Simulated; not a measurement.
# RbZr: candidate structures, part 4 of 4

2 trial structures of RbZr are relaxed, then compared.

DFT PBE, scalar-relativistic, plane waves, PAW. The steps go on from the part before.

**8. Relaxing cell and atoms (candidate B)**

Input file input.yaml:

```yaml
crystal:
  lattice:
    - [5.5302080628, 0.0, 0.0]
    - [-2.7651040314, 4.7893006706, 0.0]
    - [0.0, 0.0, 5.9217954972]
  atoms:
    - { symbol: Rb, position: [0.0, 0.0, 0.0] }
    - { symbol: Rb, position: [0.0, 0.0, 0.5] }
    - { symbol: Zr, position: [0.3333333333, 0.6666666667, 0.25] }
    - { symbol: Zr, position: [0.6666666667, 0.3333333333, 0.75] }
basis:
  ecutwfc: 420
kpoints:
  mp_grid: { grid: [12, 12, 8] }
hamiltonian:
  xc: pbe
scf:
  occupations: { method: gaussian, width: 0.1 }
output:
  forces: true
  stress: true
  eigenvalues: true
relax:
  adjacent_minimum: "off"
  f_tol: 0.01
  max_steps: 80
  cell: { stress_tol: 0.05 }
```

Started as:

```
dft run input.yaml --threads 1 --pin off --max-ram 2560MiB --backend cpu --events-out ev --progress --plain --runs-dir out
```

What it wrote:

```text
Warning: RAYON_NUM_THREADS=1 ignored (pool sized by the plan → 1); use --threads N
Engine: dft, x86_64-unknown-linux-gnu
Pseudopotentials: kind: paw
Pseudopotential: Rb, paw, valence charge 9, recommended cutoff 420 eV (normal), Rb.paw
Pseudopotential: Zr, paw, valence charge 12, recommended cutoff 420 eV (normal), Zr.paw
Functional definition: PBE
  parameter kappa = 0.804
  parameter beta = 0.06672455060314922
  exchange = pbe_x(kappa = kappa, mu = beta*pi^2/3)
  correlation = pbe_c(beta = beta)
Crystal: 4 atoms, lattice volume = 156.844 Å³
Basis set: ecut = 420 eV, 3091 PW (Γ), exchange–correlation on 80×80×80 points (8 copies of the dense FFT grid, shifted against one another)
Bands: 26, of which v1, the nominal top of the filled ones, is band 21 counted from 1 (20 counted from 0)
Symmetry: 24 space group operations
Space group: P63/mmc (ITA 194), of the structure as read, at distance tolerance 5.4e-5 Å
k-points: 95 of 1152
Non-local potential: Rb, projectors of the file, l = 0: 3, l = 1: 2, l = 2: 2
Non-local potential: Zr, projectors of the file, l = 0: 3, l = 1: 2, l = 2: 2, l = 3: 2
PAW form: soft (Blöchl's): semilocal exchange-correlation on the pseudo side does not see the compensation charge
PAW one-centre angular grid: Rb, 110 points (default); XC on 64 Gauss nodes
PAW one-centre angular grid: Zr, 590 points (default); XC on 64 Gauss nodes
Initial density: superposition of atomic densities (neutral atoms: chi_scale 0, normalization atom), corrected by the library's trained network
Initial wavefunctions: pseudopotential atomic-orbital guess
Functional: x = pbe(κ = 0.804, μ = 0.2195149727645171), c = pbe(β = 0.06672455060314922)
SCF iter   1: F=—  HF=-14892.993735 eV  |F-HF|=—  |Δ(HF+E_count)|=         —  Δρ=3.43e-3  dr2=2.81e-2  ethr=1.77e-3  ⟨swp⟩=5.6  Hψ=11092  notcnv=0
preconditioner: auto → Kerker (q_TF=auto, 2.190 Å⁻¹)  [metal: Δε(μ)=0.001 eV  Ē_g=7.146 eV  σ=0.100 eV  W_gap=0.01  n_scr=22 (ndim 8)  ℏωp=13.5 eV  f_vac=0.000  D(μ)=11.21/eV (n_scr^D=120)]
SCF iter   2: F=—  HF=-14892.991247 eV  |F-HF|=—  |Δ(HF+E_count)|=   2.49e-3  Δρ=1.92e-3  dr2=1.09e-2  ethr=6.69e-5  ⟨swp⟩=1.7  Hψ=3510  notcnv=0
SCF iter   3: F=—  HF=-14892.989738 eV  |F-HF|=—  |Δ(HF+E_count)|=   1.51e-3  Δρ=4.39e-4  dr2=7.07e-4  ethr=2.59e-5  ⟨swp⟩=2.1  Hψ=2957  notcnv=0
SCF iter   4: F=—  HF=-14892.989599 eV  |F-HF|=—  |Δ(HF+E_count)|=   1.39e-4  Δρ=1.42e-4  dr2=7.63e-5  ethr=1.68e-6  ⟨swp⟩=2.3  Hψ=3755  notcnv=0
SCF iter   5: F=—  HF=-14892.989460 eV  |F-HF|=—  |Δ(HF+E_count)|=   1.39e-4  Δρ=4.60e-5  dr2=6.59e-6  ethr=1.82e-7  ⟨swp⟩=2.0  Hψ=3748  notcnv=0
SCF iter   6: F=—  HF=-14892.989461 eV  |F-HF|=—  |Δ(HF+E_count)|=   5.29e-7  Δρ=1.36e-5  dr2=3.75e-7  ethr=1.57e-8  ⟨swp⟩=2.1  Hψ=3740  notcnv=0
SCF iter   7: F=-14892.989461 eV  HF=-14892.989461 eV  |F-HF|=6.93e-9  |Δ(HF+E_count)|=   2.06e-7  Δρ=3.14e-6  dr2=2.05e-8  ethr=2.38e-10  ⟨swp⟩=6.2  Hψ=11523  notcnv=0
the search or the solves at the SCF's close seem to have found levels that the self-consistency loop had missed (the run counts 1). By its estimate they hold under 1e-12 electrons; where the run keeps them, the occupations were computed again with them
SCF 1 converged in 7 iterations: F = -14892.989461 eV  dr2 = 2.05e-8
relax step   1: F+E_penalty+E_count = -14892.98946094 eV  Δ(F+E_penalty+E_count) = +0.000e0 eV  max|allowed force component| = 2.891e-17 eV/Å  Δτ_max = 0.0000 Å  P = +0.129 GPa  Ω = 156.844 Å³  (7 SCF iters, dr2 threshold 1.00e-7 eV, accepted)
Crystal: 4 atoms, lattice volume = 157.454 Å³
Initial density: handed on by an earlier stage of this run
Initial wavefunctions: those handed on with the density
iter 1 solved again at ethr=2.01e-7 eV; its pass at ethr=3.10e-3 eV (dr2=8.45e-5 eV) is discarded
SCF iter   1: F=—  HF=-14892.990332 eV  |F-HF|=—  |Δ(HF+E_count)|=         —  Δρ=1.16e-4  dr2=4.11e-5  ethr=2.01e-7  ⟨swp⟩=3.0  Hψ=14593  notcnv=0
preconditioner: auto → Kerker (q_TF=auto, 2.189 Å⁻¹)  [metal: Δε(μ)=0.003 eV  Ē_g=7.101 eV  σ=0.100 eV  W_gap=0.02  n_scr=22 (ndim 8)  ℏωp=13.5 eV  f_vac=0.000  D(μ)=11.23/eV (n_scr^D=120)]
SCF iter   2: F=—  HF=-14892.990199 eV  |F-HF|=—  |Δ(HF+E_count)|=   1.33e-4  Δρ=6.97e-5  dr2=2.02e-5  ethr=9.80e-8  ⟨swp⟩=2.0  Hψ=2700  notcnv=0
SCF iter   3: F=—  HF=-14892.990194 eV  |F-HF|=—  |Δ(HF+E_count)|=   5.67e-6  Δρ=2.00e-5  dr2=1.01e-6  ethr=4.81e-8  ⟨swp⟩=2.0  Hψ=3493  notcnv=0
iter 4 did not close the SCF: its close was put off for the readings that it lacked (scf_convergence_deferred on its scf_iter line)
SCF iter   4: F=-14892.990193 eV  HF=-14892.990193 eV  |F-HF|=3.22e-8  |Δ(HF+E_count)|=   1.79e-7  Δρ=5.17e-6  dr2=9.98e-8  ethr=2.41e-9  ⟨swp⟩=2.1  Hψ=3049  notcnv=0
iter 5 did not close the SCF: its close was put off for the readings that it lacked (scf_convergence_deferred on its scf_iter line)
SCF iter   5: F=-14892.990193 eV  HF=-14892.990193 eV  |F-HF|=4.84e-10  |Δ(HF+E_count)|=   3.57e-9  Δρ=2.06e-6  dr2=1.09e-8  ethr=2.38e-10  ⟨swp⟩=2.1  Hψ=3602  notcnv=0
SCF iter   6: F=-14892.990193 eV  HF=-14892.990193 eV  |F-HF|=2.66e-10  |Δ(HF+E_count)|=   1.28e-9  Δρ=5.74e-7  dr2=5.93e-10  ethr=2.59e-11  ⟨swp⟩=2.0  Hψ=7833  notcnv=0
SCF 2 converged in 6 iterations: F = -14892.990193 eV  dr2 = 5.93e-10
relax step   2: F+E_penalty+E_count = -14892.99019345 eV  Δ(F+E_penalty+E_count) = -7.325e-4 eV  max|allowed force component| = 1.469e-16 eV/Å  Δτ_max = 0.0000 Å  P = +0.084 GPa  Ω = 157.454 Å³  energy of the carried Pulay correction = -2.017e-5 eV  (6 SCF iters, dr2 threshold 9.98e-8 eV, accepted)
Crystal: 4 atoms, lattice volume = 158.426 Å³
Basis set: ecut = 420 eV, 3115 PW (Γ), exchange–correlation on 80×80×80 points (8 copies of the dense FFT grid, shifted against one another)
iter 1 solved again at ethr=2.63e-7 eV; its pass at ethr=3.10e-3 eV (dr2=1.10e-4 eV) is discarded
SCF iter   1: F=—  HF=-14892.990691 eV  |F-HF|=—  |Δ(HF+E_count)|=         —  Δρ=1.48e-4  dr2=6.50e-5  ethr=2.63e-7  ⟨swp⟩=3.0  Hψ=14483  notcnv=0
preconditioner: auto → Kerker (q_TF=auto, 2.187 Å⁻¹)  [metal: Δε(μ)=0.001 eV  Ē_g=7.110 eV  σ=0.100 eV  W_gap=0.00  n_scr=22 (ndim 8)  ℏωp=13.4 eV  f_vac=0.000  D(μ)=11.33/eV (n_scr^D=120)]
SCF iter   2: F=—  HF=-14892.990554 eV  |F-HF|=—  |Δ(HF+E_count)|=   1.36e-4  Δρ=8.79e-5  dr2=3.24e-5  ethr=1.55e-7  ⟨swp⟩=2.0  Hψ=2584  notcnv=0
SCF iter   3: F=—  HF=-14892.990546 eV  |F-HF|=—  |Δ(HF+E_count)|=   7.96e-6  Δρ=2.56e-5  dr2=1.99e-6  ethr=7.71e-8  ⟨swp⟩=2.0  Hψ=3490  notcnv=0
SCF iter   4: F=—  HF=-14892.990546 eV  |F-HF|=—  |Δ(HF+E_count)|=   4.80e-7  Δρ=6.97e-6  dr2=1.88e-7  ethr=4.73e-9  ⟨swp⟩=2.0  Hψ=2969  notcnv=0
iter 5 did not close the SCF: its close was put off for the readings that it lacked (scf_convergence_deferred on its scf_iter line)
SCF iter   5: F=-14892.990546 eV  HF=-14892.990546 eV  |F-HF|=1.26e-9  |Δ(HF+E_count)|=   1.60e-8  Δρ=2.66e-6  dr2=1.85e-8  ethr=4.48e-10  ⟨swp⟩=2.1  Hψ=3357  notcnv=0
SCF iter   6: F=-14892.990546 eV  HF=-14892.990546 eV  |F-HF|=3.11e-10  |Δ(HF+E_count)|=   2.83e-9  Δρ=7.12e-7  dr2=1.00e-9  ethr=4.41e-11  ⟨swp⟩=2.2  Hψ=8467  notcnv=0
SCF 3 converged in 6 iterations: F = -14892.990546 eV  dr2 = 1.00e-9
relax step   3: F+E_penalty+E_count = -14892.99054580 eV  Δ(F+E_penalty+E_count) = -3.523e-4 eV  max|allowed force component| = 1.376e-16 eV/Å  Δτ_max = 0.0000 Å  P = +0.013 GPa  Ω = 158.426 Å³  energy of the carried Pulay correction = -5.225e-5 eV  (6 SCF iters, dr2 threshold 3.41e-8 eV, accepted)
Initial wavefunctions: pseudopotential atomic-orbital guess (no wavefunctions were taken with the density)
iter 1 solved again at ethr=2.83e-7 eV; its pass at ethr=3.10e-3 eV (dr2=1.19e-4 eV) is discarded
SCF iter   1: F=—  HF=-14892.990729 eV  |F-HF|=—  |Δ(HF+E_count)|=         —  Δρ=9.96e-6  dr2=2.56e-8  ethr=2.83e-7  ⟨swp⟩=3.5  Hψ=19251  notcnv=0
eigensolver tolerance schedule: the retry pair's looser diagonalisation over-reported the residual by 4642.99 of it (diagonalisation noise at 0.74 of the residual, at the tolerance the schedule requests for it); recorded, not acted on — ethr = c·dr2/N_el stays at c = 1.0e-1
preconditioner: auto → Kerker (q_TF=auto, 2.187 Å⁻¹)  [metal: Δε(μ)=0.001 eV  Ē_g=7.106 eV  σ=0.100 eV  W_gap=0.00  n_scr=22 (ndim 8)  ℏωp=13.4 eV  f_vac=0.000  D(μ)=11.34/eV (n_scr^D=120)]
SCF iter   2: F=—  HF=-14892.990599 eV  |F-HF|=—  |Δ(HF+E_count)|=   1.29e-4  Δρ=4.99e-6  dr2=5.05e-9  ethr=6.10e-11  ⟨swp⟩=3.5  Hψ=6145  notcnv=0
SCF iter   3: F=—  HF=-14892.990600 eV  |F-HF|=—  |Δ(HF+E_count)|=   1.03e-7  Δρ=2.41e-6  dr2=1.31e-9  ethr=1.20e-11  ⟨swp⟩=2.6  Hψ=4179  notcnv=0
SCF iter   4: F=—  HF=-14892.990600 eV  |F-HF|=—  |Δ(HF+E_count)|=   2.92e-8  Δρ=2.16e-7  dr2=7.98e-11  ethr=3.12e-12  ⟨swp⟩=2.0  Hψ=4210  notcnv=0
iter 5 did not close the SCF: its close was put off for the readings that it lacked (scf_convergence_deferred on its scf_iter line)
SCF iter   5: F=-14892.990600 eV  HF=-14892.990600 eV  |F-HF|=2.00e-11  |Δ(HF+E_count)|=  5.28e-11  Δρ=9.80e-8  dr2=2.00e-11  ethr=1.00e-12  ⟨swp⟩=1.0  Hψ=2470  notcnv=0
iter 6 did not close the SCF: its close was put off for the readings that it lacked (scf_convergence_deferred on its scf_iter line)
SCF iter   6: F=-14892.990600 eV  HF=-14892.990600 eV  |F-HF|=1.82e-12  |Δ(HF+E_count)|=  1.82e-11  Δρ=3.05e-8  dr2=1.70e-12  ethr=1.00e-12  ⟨swp⟩=1.0  Hψ=2470  notcnv=0
iter 7 did not close the SCF: its close was put off for the readings that it lacked (scf_convergence_deferred on its scf_iter line)
SCF iter   7: F=-14892.990600 eV  HF=-14892.990600 eV  |F-HF|=0.00e0  |Δ(HF+E_count)|=  1.82e-12  Δρ=9.67e-9  dr2=1.33e-13  ethr=1.00e-12  ⟨swp⟩=1.0  Hψ=2470  notcnv=0
iter 8 did not close the SCF: its close was put off for the readings that it lacked (scf_convergence_deferred on its scf_iter line)
SCF iter   8: F=-14892.990600 eV  HF=-14892.990600 eV  |F-HF|=1.82e-12  |Δ(HF+E_count)|=    0.00e0  Δρ=4.23e-9  dr2=1.71e-14  ethr=1.00e-12  ⟨swp⟩=1.0  Hψ=2470  notcnv=0
SCF iter   9: F=-14892.990600 eV  HF=-14892.990600 eV  |F-HF|=7.28e-12  |Δ(HF+E_count)|=  1.82e-12  Δρ=2.17e-9  dr2=3.84e-15  ethr=1.00e-12  ⟨swp⟩=1.9  Hψ=5546  notcnv=0
SCF 4 converged in 9 iterations: F = -14892.990600 eV  dr2 = 3.84e-15
relax step   4: F+E_penalty+E_count = -14892.99059963 eV  Δ(F+E_penalty+E_count) = -5.383e-5 eV  max|allowed force component| = 1.110e-16 eV/Å  Δτ_max = 0.0000 Å  P = +0.013 GPa  Ω = 158.426 Å³  stress off target by 2.66e-2 GPa  SCF on the basis re-selected at this cell (its energy is not comparable with the rows above)  (9 SCF iters)
basis re-selected at this cell: Δ(F+E_penalty+E_count) = -5.383e-5 eV, ΔP = +0.000 GPa vs the last step (what re-selecting the basis moved, of the pressure what is left beyond the Pulay correction that the steps carried, after the strain that the cell walked since its last selection, with what the two solves' SCF thresholds leave and, on support functions, any second-order correction that the steps lacked; it is no measure of the basis error at this ecutwfc). This SCF's stress stands 2.66e-2 GPa from its target on what of the cell is left free (relax.cell.stress_tol is 5.00e-2 GPa) and its largest allowed force component is 1.11e-16 eV/Å (relax.f_tol is 1.00e-2 eV/Å): within both
SCF converged after 9 iterations
Free energy (F): -14892.990600 eV
Harris-Foulkes:  -14892.990600 eV  (|F-HF|=7.28e-12)
Internal energy: -14892.933911 eV  (E = F + TS)
E sigma→0 (E₀):  -14892.962255 eV
Entropy (-TS):   -0.056689 eV (-14.172 meV/atom)
Fermi energy:    6.673804 eV
--- Per-component energies (eV) ---
  E_band       = -522.491808
  E_kinetic    = 1041.321458
  E_local      = -2956.062312  (includes V_loc(G=0)·N_el)
  E_nonlocal   = 513.704759
  E_hartree    = 879.810062
  E_xc         = -576.421221
  E_vxc        = -645.130713  (∫ρ·V_xc dr)
  E_paw        = -11145.230188  (= ΣΔE_a)
  E_vpaw       = -235.945172  (= ΣTr[D̂ρ^β])
  E_aug_tail   = 0.000049  (compensation charges beyond the density's cutoff)
  E_ewald      = -2650.056517
  E_smearing   = -0.056689  (= −TS)
  E_closure    = 0.000000  (closes the sum)
  Σ components = -14892.990600   (vs F -14892.990600, Δ=0.00e0)
--- Forces (eV/Å), atoms counted from 1 ---
  atom   1  Rb     0.00000000    -0.00000000     0.00000000
  atom   2  Rb    -0.00000000    -0.00000000     0.00000000
  atom   3  Zr    -0.00000000    -0.00000000    -0.00000000
  atom   4  Zr     0.00000000     0.00000000     0.00000000
  max |Σ_I F_I| component: 9.25e-18 eV/Å
--- Stress (GPa, compression-positive) ---
        0.006541       0.000000       0.000000
        0.000000       0.006541      -0.000000
        0.000000      -0.000000       0.026607
  P = ⅓ Tr σ = 0.0132 GPa (0.132 kbar)
--- Band table (eV; the first three rows and the last of 95) ---
  k-point 0: bands = ["-43.2805", "-43.2788", "-21.7083", "-21.3166", "-21.2731", "-21.2731", "-21.2630", "-21.2630", "-21.2513", "-21.1083", "-7.4269", "-5.8228", "-5.8228", "-5.2288", "-5.2288", "-4.1213", "3.3979", "6.2752", "6.4483", "6.4483", "6.4895", "6.4895", "7.2077", "7.2077", "7.6098", "7.7995"]
  k-point 1: bands = ["-43.2804", "-43.2788", "-21.6895", "-21.3199", "-21.2727", "-21.2727", "-21.2634", "-21.2634", "-21.2515", "-21.1273", "-7.3235", "-5.8022", "-5.8022", "-5.2538", "-5.2538", "-4.2841", "3.4862", "6.2041", "6.4643", "6.4643", "6.4793", "6.4793", "7.2271", "7.2271", "7.4889", "7.6261"]
  k-point 2: bands = ["-43.2802", "-43.2790", "-21.6357", "-21.3349", "-21.2716", "-21.2716", "-21.2645", "-21.2645", "-21.2517", "-21.1751", "-7.0228", "-5.7428", "-5.7428", "-5.3236", "-5.3236", "-4.7222", "3.7412", "5.8620", "6.4612", "6.4612", "6.4923", "6.4923", "7.2100", "7.2698", "7.2698", "7.4809"]
  k-point 94: bands = ["-43.2796", "-43.2796", "-21.4851", "-21.4851", "-21.2759", "-21.2759", "-21.2551", "-21.2551", "-21.2250", "-21.2250", "-5.9536", "-5.9536", "-5.5763", "-5.5763", "-5.5479", "-5.5479", "6.0044", "6.0044", "6.2388", "6.2388", "6.4912", "6.4912", "7.2131", "7.2131", "7.2163", "7.2163"]
--- Relaxed structure (3 steps of the walk, 3 accepted, 1 SCFs on fresh bases) ---
  F+E_penalty+E_count = -14892.99059963 eV   max|allowed force component| = 1.110e-16 eV/Å   (the final SCF, on the basis selected at the relaxed cell)
  cell:  # Å, volume = 158.4256 Å³
    - [5.561674819658087, 6.583220103744764e-35, -1.0862313171178861e-33]
    - [-2.7808374098290436, 4.8165516814121405, 3.8801711642593976e-19]
    - [-1.163146060614651e-33, 4.797690040621723e-19, 5.914028866930318]
  atoms:
    - { symbol: Rb, position: [3.1961036048371178e-34, 5.29892381306219e-35, 3.573054544826096e-38] }
    - { symbol: Rb, position: [3.1898214703913594e-34, 4.2129717533470784e-35, 0.49999999999999994] }
    - { symbol: Zr, position: [0.33333333333333326, 0.6666666666666666, 0.24999999999999997] }
    - { symbol: Zr, position: [0.6666666666666666, 0.33333333333333326, 0.7499999999999999] }
```

Wall time 2 min (1 thread of Intel Xeon Platinum 8259CL at 2.50GHz (Skylake/Cascade Lake), shared host); peak memory 0.67 GiB.

The steps of the relaxation:

| step | energy from step 1 (eV/cell) | largest force component (eV/Å) | pressure (GPa) | volume (Å³) |
| --- | --- | --- | --- | --- |
| 1 | 0.0000 | 0.0000 | 0.13 | 156.84 |
| 2 | -0.0007 | 0.0000 | 0.08 | 157.45 |
| 3 | -0.0011 | 0.0000 | 0.01 | 158.43 |
| 4 | -0.0011 | 0.0000 | 0.01 | 158.43 |

Step 1 is the start. Step 4 repeats the geometry before it on a plane-wave basis chosen anew for that cell, so its energy need not be comparable with the rows above.

|  | before | after | change |
| --- | --- | --- | --- |
| a (Å) | 5.530 | 5.562 | +0.6 % |
| b (Å) | 5.530 | 5.562 | +0.6 % |
| c (Å) | 5.922 | 5.914 | -0.1 % |
| volume (Å³/atom) | 39.21 | 39.61 | +1.0 % |
| shortest distance (Å) | 2.961 | 2.957 | -0.1 % |
| space group (0.01 Å) | P6_3/mmc | P6_3/mmc | same |

The run keeps the 24 symmetry operations of the start, so it could not have lowered the symmetry.

**9. Ranking**

This closing draws on all 4 parts.

Formation energies count from the elements, computed with the same settings in runs not shown here.

| candidate | start | space group at the end | atoms | volume (Å³/atom) | energy above the lowest (meV/atom) | gap on the mesh (eV) | formation energy (eV/atom) |
| --- | --- | --- | --- | --- | --- | --- | --- |
| A | caesium chloride type (Pm-3m, No. 221) | Pm-3m | 2 | 35.93 | 0.0 | 0.00 | +1.784 |
| B | nickel arsenide type (P6_3/mmc, No. 194) | P6_3/mmc | 4 | 39.61 | 568.0 | 0.00 | +2.352 |

What this shows: A (Pm-3m) is lowest, 568 meV/atom under B. Other structures, not tried here, may lie lower. The lowest formation energy here, +1.78 eV/atom, is positive, so the elements lie lower than the structures tried; another structure of the compound can lie lower.
